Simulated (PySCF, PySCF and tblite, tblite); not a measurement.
# C6H8O2: a path driven as rotation about a bond, and NMR exchange, part 2 of 2

PySCF and tblite. Atoms count from 0.

## 9. Barriers, rates and exchange

Job settings and geometry (Å):

```
{"job": {"smiles": "C=CC(O)=CC(C)=O", "charge": 0, "mult": 1, "motion": "rotation", "what": "diene or enone", "atoms": [4, 5], "drives": [{"terms": [["t", [2, 4, 5, 6], 0.25], ["t", [2, 4, 5, 7], 0.25], ["t", [12, 4, 5, 6], 0.25], ["t", [12, 4, 5, 7], 0.25]], "by": 180, "n": 12}], "study": "path", "level": {"kind": "nmr", "xc": "PBE0", "basis": "pcSseg-1", "solvent": "benzene"}, "fields": [60, 90, 500], "first": 2, "seed": 590, "kind": "path"}, "charge": 0, "multiplicity": 1}
C      3.214601    -0.032971     0.302509
C      2.115635     0.237387    -0.393545
C      0.777167    -0.100777     0.076633
O      0.692669    -0.690994     1.259615
C     -0.330445     0.179944    -0.676070
C     -1.650885    -0.158089    -0.215016
C     -2.790764     0.196173    -1.134237
O     -1.850855    -0.708638     0.870452
H      4.195397     0.221159    -0.059804
H      3.152368    -0.521271     1.260380
H      2.161125     0.726127    -1.355950
H     -0.277526    -0.856754     1.433895
H     -0.222492     0.659913    -1.633384
H     -2.797661     1.269463    -1.313590
H     -3.735121    -0.105178    -0.689272
H     -2.660813    -0.306551    -2.090540
```

Log:

```text
stationary points (kcal/mol above the start)
  n  kind          group   xTB      DFT    lowest mode
  0  minimum      Cs       0.00     0.00      71.1
  1  saddle       C1      14.66    19.93     -95.4
  2  minimum      Cs      10.52    11.94      39.6

GFN2-xTB energies: T/K, barrier G, reaction G (kcal/mol), k forward, k back (1/s)
 150.00    14.15    10.78   1.51e-08   7.56e+07
 200.00    14.18    10.79     0.0027   1.65e+09
 250.00    14.20    10.79       4.02   1.09e+10
 298.15    14.23    10.79        465   3.77e+10
 350.00    14.25    10.78   1.84e+04   9.93e+10
 400.00    14.28    10.77   2.63e+05   2.02e+11
 500.00    14.34    10.73   1.13e+07   5.53e+11

PBE0/pcSseg-1 + D3(BJ), IEF-PCM benzene energies: T/K, barrier G, reaction G (kcal/mol), k forward, k back (1/s)
 150.00    19.42    12.19   3.13e-16        183
 200.00    19.45    12.20   4.67e-09   1.01e+05
 250.00    19.47    12.21   9.87e-05   4.65e+06
 298.15    19.50    12.21     0.0634   5.63e+07
 350.00    19.52    12.20       9.38   3.89e+08
 400.00    19.55    12.19        346   1.58e+09
 500.00    19.61    12.15   5.58e+04   1.14e+10
```

Barriers by level (kcal/mol; entropies in cal/(mol K)). Zero-point and thermal terms come from xTB in every row. ΔG‡ leaves symmetry out; the rate counts equivalent paths (a factor of 2); effective ΔG‡, where given, is the barrier that would give that rate by Eyring's equation alone:

| level | ΔE‡ | with zero-point | ΔH‡ | ΔS‡ | ΔG‡ (298 K) | ΔE of reaction | k at 298 K (1/s) | effective ΔG‡ |
| --- | --- | --- | --- | --- | --- | --- | --- | --- |
| GFN2-xTB | 14.66 | 14.12 | 14.02 | -0.7 | 14.23 | 10.52 | 4.6e+02 | 13.81 |
| PBE0/pcSseg-1 + D3(BJ), IEF-PCM benzene | 19.93 | 19.39 | 19.29 | -0.7 | 19.50 | 11.94 | 0.063 | 19.09 |

Sites that the driver pairs across this motion, and where their lines would merge (no couplings; faster rotations or exchange between molecules can average them sooner):

| nucleus | sites: shielding (ppm) | proton frequency (MHz) | spread (Hz) | coalescence (K) | lines at 298 K |
| --- | --- | --- | --- | --- | --- |
| $^{17}$O | O7: -169.3; O7 (end): -312.6 | 500 | 9713 | not given | – |
| $^{1}$H | H11: 17.58; H11 (end): 25.00 | 500 | 3711 | not given | – |
| $^{13}$C | C5: -21.3; C5 (end): -10.0 | 500 | 1431 | not given | – |
| $^{13}$C | C2: 9.6; C2 (end): 19.4 | 500 | 1227 | not given | – |
| $^{13}$C | C4: 81.7; C4 (end): 73.3 | 500 | 1059 | not given | – |
| $^{17}$O | O3: 182.6; O3 (end): 193.2 | 500 | 719 | not given | – |
| $^{13}$C | C0: 51.2; C0 (end): 54.5 | 500 | 421 | not given | – |
| $^{13}$C | C1: 46.7; C1 (end): 45.2 | 500 | 188 | not given | – |

A dash: the driver gave no coalescence for this row (it judged the minor form too scarce).

Rows that set an atom against itself at the end compare its shielding in the two forms.

Lines of quadrupolar nuclei are broad, so their coalescence could hardly be seen.

## 10. Shieldings, start: OPBE/pcSseg-1 in benzene

Job settings and geometry (Å):

```
{"job": {"kind": "nmr", "xc": "OPBE", "basis": "pcSseg-1", "solvent": "benzene", "pop": false}, "charge": 0, "multiplicity": 1}
C      3.214601    -0.032971     0.302509
C      2.115635     0.237387    -0.393545
C      0.777167    -0.100777     0.076633
O      0.692669    -0.690994     1.259615
C     -0.330445     0.179944    -0.676070
C     -1.650885    -0.158089    -0.215016
C     -2.790764     0.196173    -1.134237
O     -1.850855    -0.708638     0.870452
H      4.195397     0.221159    -0.059804
H      3.152368    -0.521271     1.260380
H      2.161125     0.726127    -1.355950
H     -0.277526    -0.856754     1.433895
H     -0.222492     0.659913    -1.633384
H     -2.797661     1.269463    -1.313590
H     -3.735121    -0.105178    -0.689272
H     -2.660813    -0.306551    -2.090540
```

Log:

```text
coarse grid: 13648 points
cycle   1  E = -383.4299795818  dE =  1.057e+00  |g| = 9.573e-01  |ddm| = 3.727e+00
cycle   2  E = -382.7486939927  dE =  6.813e-01  |g| = 2.015e+00  |ddm| = 2.803e+00
cycle   3  E = -383.5639306513  dE = -8.152e-01  |g| = 4.630e-01  |ddm| = 2.386e+00
cycle   4  E = -383.6126107784  dE = -4.868e-02  |g| = 1.006e-01  |ddm| = 4.593e-01
cycle   5  E = -383.6130027619  dE = -3.920e-04  |g| = 8.423e-02  |ddm| = 1.361e-01
cycle   6  E = -383.6144716993  dE = -1.469e-03  |g| = 2.290e-02  |ddm| = 8.763e-02
cycle   7  E = -383.6145917542  dE = -1.201e-04  |g| = 8.486e-03  |ddm| = 2.546e-02
cycle   8  E = -383.6146095344  dE = -1.778e-05  |g| = 2.533e-03  |ddm| = 8.781e-03
cycle   9  E = -383.6146112699  dE = -1.735e-06  |g| = 7.101e-04  |ddm| = 2.848e-03
final grid: 132640 points
cycle  10  E = -383.6705128048  dE = -3.137e-05  |g| = 3.379e-02  |ddm| = 7.385e-02
cycle  11  E = -383.6692535649  dE =  1.259e-03  |g| = 8.626e-02  |ddm| = 9.355e-02
cycle  12  E = -383.6707171164  dE = -1.464e-03  |g| = 8.091e-03  |ddm| = 7.242e-02
cycle  13  E = -383.6707302078  dE = -1.309e-05  |g| = 1.404e-03  |ddm| = 6.941e-03
cycle  14  E = -383.6707304962  dE = -2.884e-07  |g| = 7.690e-04  |ddm| = 1.915e-03
cycle  15  E = -383.6707306434  dE = -1.471e-07  |g| = 2.463e-04  |ddm| = 9.021e-04
cycle  16  E = -383.6707306594  dE = -1.600e-08  |g| = 7.498e-05  |ddm| = 2.804e-04
cycle  17  E = -383.6707306608  dE = -1.370e-09  |g| = 2.848e-05  |ddm| = 7.960e-05
cycle  18  E = -383.6707306609  dE = -1.910e-10  |g| = 1.095e-05  |ddm| = 2.790e-05
converged SCF energy = -383.6707306609

GIAO shielding tensors (ppm)
atom      isotropic    diamagn.    paramagn.     s11        s22        s33       span
  0 C       60.352     251.768    -191.416    -50.098     51.840    179.313    229.411
  1 C       53.482     254.247    -200.765    -50.757     66.871    144.332    195.089
  2 C       22.711     252.569    -229.859    -55.224     12.041    111.316    166.540
  3 O      178.475     395.110    -216.635     32.225    167.596    335.605    303.380
  4 C       85.934     261.028    -175.094      2.604    107.164    148.035    145.431
  5 C       -6.425     249.198    -255.623    -71.119    -51.125    102.969    174.088
  6 C      156.364     251.388     -95.025    135.895    142.521    190.674     54.779
  7 O     -148.853     405.149    -554.002   -528.774   -246.977    329.192    857.966
  8 H       25.486      27.181      -1.695     22.785     25.375     28.298      5.513
  9 H       24.897      30.961      -6.064     21.560     23.757     29.373      7.813
 10 H       25.290      32.050      -6.760     23.335     23.750     28.784      5.449
 11 H       17.490      32.843     -15.354      4.693     16.088     31.688     26.995
 12 H       26.045      36.880     -10.835     23.262     24.272     30.601      7.340
 13 H       29.123      29.148      -0.025     25.993     28.609     32.767      6.774
 14 H       29.806      27.915       1.891     26.688     28.216     34.514      7.827
 15 H       29.125      28.917       0.209     25.989     28.625     32.762      6.773
```

Wall time 17 s (1 thread of Arm Neoverse V2, shared host); peak memory 0.74 GiB.

This run: HOMO -5.86 eV, LUMO -2.67 eV; dipole 3.18 D.

## 11. Single-point energy, saddle of leg 1: OPBE/pcSseg-1 in benzene

Job settings and geometry (Å):

```
{"job": {"kind": "sp", "xc": "OPBE", "basis": "pcSseg-1", "solvent": "benzene", "pop": false}, "charge": 0, "multiplicity": 1}
C      3.073000    -0.359125     0.279461
C      2.033741     0.396889    -0.051091
C      0.655929     0.065346     0.292790
O      0.500689    -1.109951     0.962525
C     -0.371312     0.860390    -0.037302
C     -1.799962     0.550718     0.261416
C     -2.458174    -0.325723    -0.779118
O     -2.380551     0.961533     1.235113
H      4.078972    -0.089759     0.009136
H      2.939052    -1.272480     0.832829
H      2.159087     1.316086    -0.604651
H     -0.409470    -1.201041     1.267815
H     -0.191574     1.800976    -0.531930
H     -2.503087     0.222014    -1.718904
H     -3.464797    -0.595648    -0.469668
H     -1.861543    -1.220227    -0.948421
```

Log:

```text
coarse grid: 13648 points
cycle   1  E = -383.3758509424  dE =  1.053e+00  |g| = 1.003e+00  |ddm| = 3.706e+00
cycle   2  E = -382.5331662268  dE =  8.427e-01  |g| = 2.224e+00  |ddm| = 3.334e+00
cycle   3  E = -383.5211994880  dE = -9.880e-01  |g| = 4.897e-01  |ddm| = 2.831e+00
cycle   4  E = -383.5760997766  dE = -5.490e-02  |g| = 1.097e-01  |ddm| = 4.847e-01
cycle   5  E = -383.5765480143  dE = -4.482e-04  |g| = 9.356e-02  |ddm| = 1.542e-01
cycle   6  E = -383.5788191546  dE = -2.271e-03  |g| = 2.577e-02  |ddm| = 9.413e-02
cycle   7  E = -383.5789639733  dE = -1.448e-04  |g| = 9.913e-03  |ddm| = 3.158e-02
cycle   8  E = -383.5789847339  dE = -2.076e-05  |g| = 1.784e-03  |ddm| = 8.614e-03
cycle   9  E = -383.5789853704  dE = -6.366e-07  |g| = 6.972e-04  |ddm| = 2.165e-03
final grid: 132640 points
cycle  10  E = -383.6387728367  dE = -3.445e-05  |g| = 3.390e-02  |ddm| = 6.841e-02
cycle  11  E = -383.6374825774  dE =  1.290e-03  |g| = 8.792e-02  |ddm| = 9.757e-02
cycle  12  E = -383.6389659809  dE = -1.483e-03  |g| = 1.015e-02  |ddm| = 7.419e-02
cycle  13  E = -383.6389892758  dE = -2.329e-05  |g| = 1.171e-03  |ddm| = 8.438e-03
cycle  14  E = -383.6389894454  dE = -1.696e-07  |g| = 8.765e-04  |ddm| = 1.756e-03
cycle  15  E = -383.6389896345  dE = -1.892e-07  |g| = 2.435e-04  |ddm| = 9.914e-04
cycle  16  E = -383.6389896482  dE = -1.370e-08  |g| = 5.338e-05  |ddm| = 2.403e-04
cycle  17  E = -383.6389896489  dE = -6.136e-10  |g| = 1.895e-05  |ddm| = 6.626e-05
converged SCF energy = -383.6389896489
```

It took 9.7 s on 1 thread of Arm Neoverse V2, shared host; peak memory 0.67 GiB.

In short: HOMO -5.51 eV, LUMO -1.94 eV; dipole 2.46 D.

## 12. Shieldings, end: OPBE/pcSseg-1 in benzene

Job settings and geometry (Å):

```
{"job": {"kind": "nmr", "xc": "OPBE", "basis": "pcSseg-1", "solvent": "benzene", "pop": false}, "charge": 0, "multiplicity": 1}
C      3.023501    -0.427340     0.152873
C      2.030427     0.438650    -0.018486
C      0.636679     0.039188    -0.185180
O      0.439605    -1.290178    -0.150118
C     -0.318724     0.986595    -0.355616
C     -1.759343     0.884310    -0.542885
C     -2.430874    -0.480150    -0.584482
O     -2.430247     1.891239    -0.668367
H      4.042430    -0.103384     0.272463
H      2.838816    -1.487715     0.177680
H      2.214004     1.502284    -0.043068
H     -0.495561    -1.500101    -0.263168
H      0.017959     2.013794    -0.355351
H     -3.496713    -0.325855    -0.741730
H     -2.301948    -1.006247     0.361480
H     -2.049460    -1.077179    -1.412826
```

Log:

```text
coarse grid: 13648 points
cycle   1  E = -383.3896406427  dE =  1.066e+00  |g| = 1.004e+00  |ddm| = 3.760e+00
cycle   2  E = -381.0325611085  dE =  2.357e+00  |g| = 2.731e+00  |ddm| = 3.307e+00
cycle   3  E = -383.2584994472  dE = -2.226e+00  |g| = 1.092e+00  |ddm| = 3.172e+00
cycle   4  E = -383.5801081328  dE = -3.216e-01  |g| = 2.410e-01  |ddm| = 1.043e+00
cycle   5  E = -383.5707679189  dE =  9.340e-03  |g| = 2.889e-01  |ddm| = 4.006e-01
cycle   6  E = -383.5931534617  dE = -2.239e-02  |g| = 7.335e-02  |ddm| = 3.350e-01
cycle   7  E = -383.5944394739  dE = -1.286e-03  |g| = 2.504e-02  |ddm| = 7.938e-02
cycle   8  E = -383.5945758191  dE = -1.363e-04  |g| = 8.901e-03  |ddm| = 2.703e-02
cycle   9  E = -383.5945940289  dE = -1.821e-05  |g| = 3.526e-03  |ddm| = 1.082e-02
cycle  10  E = -383.5945970995  dE = -3.071e-06  |g| = 1.153e-03  |ddm| = 3.391e-03
final grid: 132640 points
cycle  11  E = -383.6511768708  dE = -2.241e-05  |g| = 3.442e-02  |ddm| = 8.092e-02
cycle  12  E = -383.6497898846  dE =  1.387e-03  |g| = 9.010e-02  |ddm| = 1.158e-01
cycle  13  E = -383.6513831362  dE = -1.593e-03  |g| = 1.019e-02  |ddm| = 9.172e-02
cycle  14  E = -383.6514039227  dE = -2.079e-05  |g| = 1.312e-03  |ddm| = 9.567e-03
cycle  15  E = -383.6514041053  dE = -1.826e-07  |g| = 8.795e-04  |ddm| = 1.823e-03
cycle  16  E = -383.6514043253  dE = -2.200e-07  |g| = 2.193e-04  |ddm| = 1.058e-03
cycle  17  E = -383.6514043381  dE = -1.284e-08  |g| = 6.800e-05  |ddm| = 2.441e-04
cycle  18  E = -383.6514043390  dE = -8.870e-10  |g| = 3.600e-05  |ddm| = 7.681e-05
cycle  19  E = -383.6514043394  dE = -3.419e-10  |g| = 6.371e-06  |ddm| = 3.068e-05
converged SCF energy = -383.6514043394

GIAO shielding tensors (ppm)
atom      isotropic    diamagn.    paramagn.     s11        s22        s33       span
  0 C       63.125     252.168    -189.044    -42.542     54.492    177.424    219.966
  1 C       52.258     254.527    -202.269    -50.111     65.053    141.832    191.943
  2 C       30.824     252.966    -222.141    -54.849     30.060    117.262    172.111
  3 O      184.488     393.579    -209.091     94.177    161.373    297.912    203.735
  4 C       78.669     257.720    -179.051     19.928     92.633    123.447    103.519
  5 C        3.324     247.080    -243.756    -68.227    -26.811    105.012    173.239
  6 C      156.935     255.902     -98.968    135.731    144.600    190.474     54.743
  7 O     -292.949     396.647    -689.596   -847.864   -313.045    282.062   1129.926
  8 H       25.620      27.253      -1.633     23.265     25.258     28.336      5.071
  9 H       25.098      31.203      -6.105     21.949     23.894     29.452      7.503
 10 H       25.151      31.895      -6.743     23.299     23.637     28.518      5.219
 11 H       24.842      35.656     -10.815     16.508     23.419     34.599     18.091
 12 H       26.311      35.006      -8.695     23.536     25.384     30.015      6.479
 13 H       29.259      28.360       0.898     26.177     27.478     34.121      7.943
 14 H       29.191      31.811      -2.620     25.955     29.542     32.075      6.120
 15 H       29.187      31.041      -1.854     25.943     29.574     32.044      6.101
```

It took 17 s on 1 thread of Arm Neoverse V2, shared host; peak memory 0.74 GiB.

In short: HOMO -5.57 eV, LUMO -2.61 eV; dipole 3.65 D.

## 13. Second level: OPBE/pcSseg-1 + D3(BJ), IEF-PCM benzene

Job settings and geometry (Å):

```
{"job": {"smiles": "C=CC(O)=CC(C)=O", "charge": 0, "mult": 1, "motion": "rotation", "what": "diene or enone", "atoms": [4, 5], "drives": [{"terms": [["t", [2, 4, 5, 6], 0.25], ["t", [2, 4, 5, 7], 0.25], ["t", [12, 4, 5, 6], 0.25], ["t", [12, 4, 5, 7], 0.25]], "by": 180, "n": 12}], "study": "path", "level": {"kind": "nmr", "xc": "OPBE", "basis": "pcSseg-1", "solvent": "benzene", "wide": true}, "fields": [60, 90, 500], "first": 2, "seed": 590, "kind": "pathvar"}, "charge": 0, "multiplicity": 1}
C      3.214601    -0.032971     0.302509
C      2.115635     0.237387    -0.393545
C      0.777167    -0.100777     0.076633
O      0.692669    -0.690994     1.259615
C     -0.330445     0.179944    -0.676070
C     -1.650885    -0.158089    -0.215016
C     -2.790764     0.196173    -1.134237
O     -1.850855    -0.708638     0.870452
H      4.195397     0.221159    -0.059804
H      3.152368    -0.521271     1.260380
H      2.161125     0.726127    -1.355950
H     -0.277526    -0.856754     1.433895
H     -0.222492     0.659913    -1.633384
H     -2.797661     1.269463    -1.313590
H     -3.735121    -0.105178    -0.689272
H     -2.660813    -0.306551    -2.090540
```

Log:

```text
stationary points (kcal/mol above the start)
  n  kind          group   xTB      DFT    lowest mode
  0  minimum      Cs       0.00     0.00      71.1
  1  saddle       C1      14.66    20.43     -95.4
  2  minimum      Cs      10.52    11.73      39.6

GFN2-xTB energies: T/K, barrier G, reaction G (kcal/mol), k forward, k back (1/s)
 150.00    14.15    10.78   1.51e-08   7.56e+07
 200.00    14.18    10.79     0.0027   1.65e+09
 250.00    14.20    10.79       4.02   1.09e+10
 298.15    14.23    10.79        465   3.77e+10
 350.00    14.25    10.78   1.84e+04   9.93e+10
 400.00    14.28    10.77   2.63e+05   2.02e+11
 500.00    14.34    10.73   1.13e+07   5.53e+11

PBE0/pcSseg-1 + D3(BJ), IEF-PCM benzene energies: T/K, barrier G, reaction G (kcal/mol), k forward, k back (1/s)
 150.00    19.42    12.19   3.13e-16        183
 200.00    19.45    12.20   4.67e-09   1.01e+05
 250.00    19.47    12.21   9.87e-05   4.65e+06
 298.15    19.50    12.21     0.0634   5.63e+07
 350.00    19.52    12.20       9.38   3.89e+08
 400.00    19.55    12.19        346   1.58e+09
 500.00    19.61    12.15   5.58e+04   1.14e+10

OPBE/pcSseg-1 + D3(BJ), IEF-PCM benzene energies: T/K, barrier G, reaction G (kcal/mol), k forward, k back (1/s)
 150.00    19.92    11.99   5.89e-17       17.3
 200.00    19.95    12.00   1.33e-09   1.72e+04
 250.00    19.97    12.00   3.62e-05   1.13e+06
 298.15    20.00    12.00     0.0273   1.72e+07
 350.00    20.02    11.99       4.58   1.41e+08
 400.00    20.05    11.98        185   6.51e+08
 500.00    20.11    11.94   3.38e+04   5.62e+09
```

Barriers by level (kcal/mol; entropies in cal/(mol K)). Zero-point and thermal terms come from xTB in every row. ΔG‡ leaves symmetry out; the rate counts equivalent paths (a factor of 2); effective ΔG‡, where given, is the barrier that would give that rate by Eyring's equation alone:

| level | ΔE‡ | with zero-point | ΔH‡ | ΔS‡ | ΔG‡ (298 K) | ΔE of reaction | k at 298 K (1/s) | effective ΔG‡ |
| --- | --- | --- | --- | --- | --- | --- | --- | --- |
| GFN2-xTB | 14.66 | 14.12 | 14.02 | -0.7 | 14.23 | 10.52 | 4.6e+02 | 13.81 |
| PBE0/pcSseg-1 + D3(BJ), IEF-PCM benzene | 19.93 | 19.39 | 19.29 | -0.7 | 19.50 | 11.94 | 0.063 | 19.09 |
| OPBE/pcSseg-1 + D3(BJ), IEF-PCM benzene | 20.43 | 19.89 | 19.79 | -0.7 | 20.00 | 11.73 | 0.027 | 19.59 |

## 14. Summary of results

The summary covers parts 1 to 2.

| quantity | value |
| --- | --- |
| barrier (PBE0/pcSseg-1 + D3(BJ), IEF-PCM benzene) | ΔE‡ 19.9, ΔG‡(298 K) 19.5 kcal/mol |
| barrier (GFN2-xTB) | ΔE‡ 14.7 kcal/mol |
| rate at 298 K | 0.063 s⁻¹ |
| end of the path | 11.9 kcal/mol from the start |

In words: DFT puts the top 19.9 kcal/mol above the start (xTB: 14.7); the rate from the DFT barrier is 0.063 s⁻¹ at 298 K. An error of 1.4 kcal/mol changes that rate tenfold. OPBE/pcSseg-1 + D3(BJ), IEF-PCM benzene moves the barrier from 19.9 to 20.4 kcal/mol.
